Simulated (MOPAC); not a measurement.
# CH2BrN (SMILES [H]/N=C/Br): PM6-D3

Aim: the vertical ionisation energy of CH2BrN at PM6-D3, from 2 runs. 

The results are computed with MOPAC 23.2.5.

6 further runs of the same task are left out: 6 set aside as unsound or not needed.

### 1 The structure to begin with

The species is CH2BrN (5 atoms), meant as a singlet with charge 0. As SMILES, `[H]/N=C/Br`. Geometry: optimised at PM6-D3.

Bond lengths: N1–C2 1.261 Å, C2–Br3 1.904 Å, N1–H4 1.018 Å, C2–H5 1.092 Å. Angles: N1–C2–Br3 109.9°, N1–C2–H5 136.0°, Br3–C2–H5 114.1°, C2–N1–H4 122.7°.

### 2 The harmonic vibrations at PM6-D3

calc.mop

```
singlet thermo(200,600,200) force pm6-d3 threads=1 aux(precision=6)
CH2BrN frequencies

N -0.786596 1 -0.432294 1 0.248089 1
C 0.272069 1 0.143183 1 -0.122540 1
Br 1.673323 1 -0.219796 1 1.114876 1
H -1.658657 1 -0.368844 1 -0.272539 1
H 0.569121 1 0.780446 1 -0.957931 1
```

The run is started by

```bash
$ mopac calc.mop
```

calc.out:

```text
MOPAC v23.2.5
PM6-D3 CALCULATION RESULTS
[...]
           Empirical Formula: C H2 N Br  =     5 atoms
      MOLECULAR POINT GROUP   :   Cs
[...]
 DIPOLE           X         Y         Z       TOTAL
 POINT-CHG.     0.377    -2.485     0.000     2.513
 HYBRID         0.284    -0.457     0.000     0.538
 SUM            0.661    -2.942     0.000     3.016
          GRADIENT NORM =   0.05981
[...]
          ZERO POINT ENERGY      17.306 KCAL/MOL
[...]
 FREQUENCY           312.72         N 1 -- Br3         +33.1% (254.6%)     98.3%
[...]
 FREQUENCY           616.88         C 2 -- Br3         +35.0% (118.8%)     97.3%
[...]
 FREQUENCY          1205.57         C 2 -- H 5         +46.1% ( 69.3%)      2.7%
[...]
 FREQUENCY          1790.20         N 1 -- C 2         +47.7% ( 97.3%)     99.7%
[...]
 FREQUENCY          2670.58         C 2 -- H 5         +96.1% ( 99.7%)     99.8%
[...]
 FREQUENCY          2766.31         N 1 -- H 4         +97.4% ( 99.7%)     99.2%
[...]
   TEMP. (K)   PARTITION FUNCTION   H.O.F.    ENTHALPY  HEAT CAPACITY ENTROPY
                                   KCAL/MOL   CAL/MOLE    CAL/K/MOL  CAL/K/MOL
 298.00  VIB.     0.1421D+01                   468.7985     4.3904     2.2715
         ROT.     0.2725D+05                   888.2803     2.9808    23.2757
         INT.     0.3872D+05                  1357.0788     7.3712    25.5472
         TRA.     0.1084D+28                  1480.4672     4.9680    39.9435
         TOT.                       18.799    2837.5459    12.3392    65.4907
 200.00  VIB.     0.1139D+01                   142.6382     2.2727     0.9724
         ROT.     0.1498D+05                   596.1613     2.9808    22.0870
[...]
           FORCE CONSTANT IN CARTESIAN COORDINATES (Millidynes/A)
    ATOM   CHEMICAL       X               Y               Z
   NUMBER   SYMBOL  FORCE CONSTANT  FORCE CONSTANT  FORCE CONSTANT
      1       N       13.645593        4.056786        0.955245
      2       C       14.048515        4.856322        1.661067
      3      Br        0.636299        2.845451        0.102959
      4       H        1.988878        2.881165        0.355465
      5       H        2.460661        2.208902        0.345259
[...]
 * JOB ENDED NORMALLY *
[...]
```

Wall time 0.08 s (1 thread of Intel Xeon 6975P-C (Granite Rapids), shared host).

### 3 The doublet cation: a single-point energy at PM6-D3

ch2brn.mop

```
PM6-D3 CHARGE=1 1SCF UHF DISP THREADS=1 AUX(PRECISION=6)
job CH2BrN

N -0.786596 1 -0.432294 1 0.248089 1
C 0.272069 1 0.143183 1 -0.122540 1
Br 1.673323 1 -0.219796 1 1.114876 1
H -1.658657 1 -0.368844 1 -0.272539 1
H 0.569121 1 0.780446 1 -0.957931 1
```

The run is started by

```bash
$ mopac ch2brn.mop
```

ch2brn.out, shortened:

```text
MOPAC v23.2.5
PM6-D3 CALCULATION RESULTS
[...]
           Empirical Formula: C H2 N Br  =     5 atoms
      MOLECULAR POINT GROUP   :   Cs
[...]
     SCF FIELD WAS ACHIEVED
[...]
                              SUM =        247.00842 KCAL/MOL = FINAL HEAT OF FORMATION
          TOTAL ENERGY            =       -546.86572 EV
          ELECTRONIC ENERGY       =      -1284.88363 EV
          CORE-CORE REPULSION     =        738.01791 EV
          COSMO AREA              =         92.49 SQUARE ANGSTROMS
          COSMO VOLUME            =         75.92 CUBIC ANGSTROMS
          IONIZATION POTENTIAL    =         16.455348 EV
          ALPHA SOMO LUMO (EV)    =        -16.645 -7.196
          BETA  SOMO LUMO (EV)    =        -16.455 -9.359
          NO. OF ALPHA ELECTRONS  =          9
          NO. OF BETA  ELECTRONS  =          8
          MOLECULAR WEIGHT        =        107.9375         POINT GROUP:  Cs
[...]
                             CARTESIAN COORDINATES
   1    N       -0.786596000    -0.432294000     0.248089000
   2    C        0.272069000     0.143183000    -0.122540000
   3   Br        1.673323000    -0.219796000     1.114876000
   4    H       -1.658657000    -0.368844000    -0.272539000
   5    H        0.569121000     0.780446000    -0.957931000
           Empirical Formula: C H2 N Br  =     5 atoms
      MOLECULAR POINT GROUP   :   Cs
[...]
              NET ATOMIC CHARGES AND DIPOLE CONTRIBUTIONS
  ATOM NO.   TYPE          CHARGE      No. of ELECS.   s-Pop       p-Pop       d-Pop
    1          N           0.176595        4.8234     1.49709     3.32632
    2          C          -0.043119        4.0431     1.16480     2.87832
    3         Br           0.237139        6.7629     1.98833     4.76601     0.00852
    4          H           0.318322        0.6817     0.68168
    5          H           0.311064        0.6889     0.68894
 DIPOLE           X         Y         Z       TOTAL
 POINT-CHG.    -6.059     0.911    -4.340     7.509
 HYBRID         0.105    -0.183     0.332     0.393
 SUM           -5.955     0.729    -4.009     7.215
[...]
                    (S**2)  =    0.842965
[...]
 * JOB ENDED NORMALLY *
[...]
```

Wall time 0.04 s (1 thread of Intel Xeon 6975P-C (Granite Rapids), shared host).

### 4 Outcome

At PM6-D3:

| quantity | value |
| --- | --- |
| run 2, PM6-D3: heat of formation | 18.8 kcal/mol |
| run 2, PM6-D3: lowest harmonic wavenumber | 313 cm⁻¹ |
| run 2, PM6-D3: highest harmonic wavenumber | 2766 cm⁻¹ |
| run 2, PM6-D3: zero-point energy | 72.4 kJ/mol |
| doublet cation: total energy | -20.09694 Eh |
| doublet cation: HOMO energy (over α and β) | -16.45 eV |
| doublet cation: LUMO energy (over α and β) | -9.36 eV |
| doublet cation: dispersion energy | -1.90 kJ/mol |
| doublet cation: heat of formation | 247.0 kcal/mol |
| doublet cation: ⟨S²⟩ | 0.843 |
| vertical ionisation energy (to the doublet cation) | 9.896 eV |

The vertical ionisation energy comes to 9.90 eV (228 kcal/mol). All 9 modes (run 2, PM6-D3) are real, so the shape is a minimum at this level.
